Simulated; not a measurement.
A first try at an atomisation energy of Ge2H7PSe, SMILES [PH2][GeH2][Se][GeH3], using the program, Python API.

Contents of `ge2h7pse.xyz`:
```text
11

P    -1.31550    1.85910    0.08380
Ge   -1.17420   -0.19930   -0.89890
Se    0.96380   -0.48970   -1.84720
Ge    1.93830   -0.63040    0.29330
H    -0.58560    1.45090    1.27100
H    -2.61890    1.59450    0.66780
H    -2.24310   -0.30230   -2.01660
H    -1.43370   -1.30030    0.16080
H     1.16480   -1.66440    1.15070
H     1.88770    0.75830    0.97910
H     3.41640   -1.07630    0.15630
```

Notebook, run cell by cell (the value of a cell's last expression is shown):

```python
from collections import Counter

import dft
```

```python
def total_energy(molecule, charge=0, unpaired=0):
    calc = molecule.basis(gaussian="def2-SVP").functional("B3LYP")
    if charge:
        calc = calc.charge(charge)
    if unpaired:
        calc = calc.spin("collinear", total=unpaired)
    return calc.run(threads=1).report["free_energy_ev"]
```

```python
system = dft.Crystal.molecule_from_extxyz("ge2h7pse.xyz")
```

```python
# unpaired electrons of the ground-state atoms
unpaired = {"P": 3, "Ge": 2, "Se": 2, "H": 1}
counts = Counter(site.symbol for site in system.cartesian_sites)
atom_energy = {s: total_energy(dft.Crystal.molecule().atom(s, (0, 0, 0)), 0, unpaired[s]) for s in counts}
whole = total_energy(system, 0, 0)
for s, e in atom_energy.items():
    print(f"{s:2s} x{counts[s]}  {e:14.5f} eV")
print(f"Ge2H7PSe: {whole:.5f} eV")
split = sum(counts[s] * e for s, e in atom_energy.items()) - whole
print(f"atomisation energy (no zero-point term): {split:.3f} eV, {split / sum(counts.values()):.3f} eV an atom")
```

    Traceback (most recent call last):
      File "<cell 4>", line 4, in <module>
        atom_energy = {s: total_energy(dft.Crystal.molecule().atom(s, (0, 0, 0)), 0, unpaired[s]) for s in counts}
                          ~~~~~~~~~~~~^^^^^^^^^^^^^^^^^^^^^^^^^^^^^^^^^^^^^^^^^^^^^^^^^^^^^^^^^^^^^^
      File "<cell 2>", line 2, in total_energy
        calc = molecule.basis(gaussian="def2-SVP").functional("B3LYP")
               ^^^^^^^^^^^^^^
    AttributeError: 'Crystal' object has no attribute 'basis'

Find the fault and give the corrected session.

The fault: settings are called on the crystal, without .calculation(). The correction:

```diff
--- before
+++ after
@@
 def total_energy(molecule, charge=0, unpaired=0):
-    calc = molecule.basis(gaussian="def2-SVP").functional("B3LYP")
+    calc = molecule.calculation().basis(gaussian="def2-SVP").functional("B3LYP")
     if charge:
```

The cells in order, each with its output:

(earlier cells as before)

**Cell 2**
```python
def total_energy(molecule, charge=0, unpaired=0):
    calc = molecule.calculation().basis(gaussian="def2-SVP").functional("B3LYP")
    if charge:
        calc = calc.charge(charge)
    if unpaired:
        calc = calc.spin("collinear", total=unpaired)
    return calc.run(threads=1).report["free_energy_ev"]
```

**Cell 3**
```python
system = dft.Crystal.molecule_from_extxyz("ge2h7pse.xyz")
```

**Cell 4**
```python
# unpaired electrons of the ground-state atoms
unpaired = {"P": 3, "Ge": 2, "Se": 2, "H": 1}
counts = Counter(site.symbol for site in system.cartesian_sites)
atom_energy = {s: total_energy(dft.Crystal.molecule().atom(s, (0, 0, 0)), 0, unpaired[s]) for s in counts}
whole = total_energy(system, 0, 0)
for s, e in atom_energy.items():
    print(f"{s:2s} x{counts[s]}  {e:14.5f} eV")
print(f"Ge2H7PSe: {whole:.5f} eV")
split = sum(counts[s] * e for s, e in atom_energy.items()) - whole
print(f"atomisation energy (no zero-point term): {split:.3f} eV, {split / sum(counts.values()):.3f} eV an atom")
```
Output:
```text
P  x1     -9283.59914 eV
Ge x2    -56509.99329 eV
Se x1    -65340.80100 eV
H  x7       -13.63995 eV
Ge2H7PSe: -187768.97645 eV
atomisation energy (no zero-point term): 29.110 eV, 2.646 eV an atom
```

Notes:
- Total energies depend on the basis set; only differences at equal settings carry meaning.
- The geometry is a force-field or estimated start, not a minimum of this method, and the basis set is short of its limit. All parts are taken at fixed geometry, without zero-point energy.
- b3lyp holds the VWN-RPA fit, as in Gaussian; the form of ORCA and Turbomole is b3lyp5.
- The spin-orbit lowering of heavy atoms is left out.
- The whole script took 11 s on 1 thread of Arm Neoverse V2, with other jobs on the host, peak memory 0.51 GiB.
